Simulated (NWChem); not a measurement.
Extrapolating the MP2 correlation energy of trans-dichloroethylene (C2H2Cl2)

```xyz
6

Cl    -2.1351    -0.3540     0.0000
C     -0.5566     0.3678     0.0000
C      0.5566    -0.3678     0.0000
Cl     2.1351     0.3540     0.0000
H     -0.5510     1.4596     0.0000
H      0.5510    -1.4596     0.0000
```
Charge 0, spin multiplicity 1.

The numbers come from NWChem runs, not from measurements. The geometry was optimised at B3LYP/def2-SVP, a minimum by its harmonic frequencies.

The correlated methods keep 12 core orbitals frozen.

Worked example. The MP2 correlation energy is -536.42 mHa in cc-pVDZ and -697.08 mHa in cc-pVTZ. The form E(X) = E∞ + A/X³ turns the pair into an estimate of the basis-set limit.

E∞ = (3³·(-697.08) − 2³·(-536.42))/(3³ − 2³) = -764.7 mHa. The larger basis holds 91 % of that, at about 4 times the processor time of the smaller one. This is a two-point estimate, and a rough one from so small a pair.
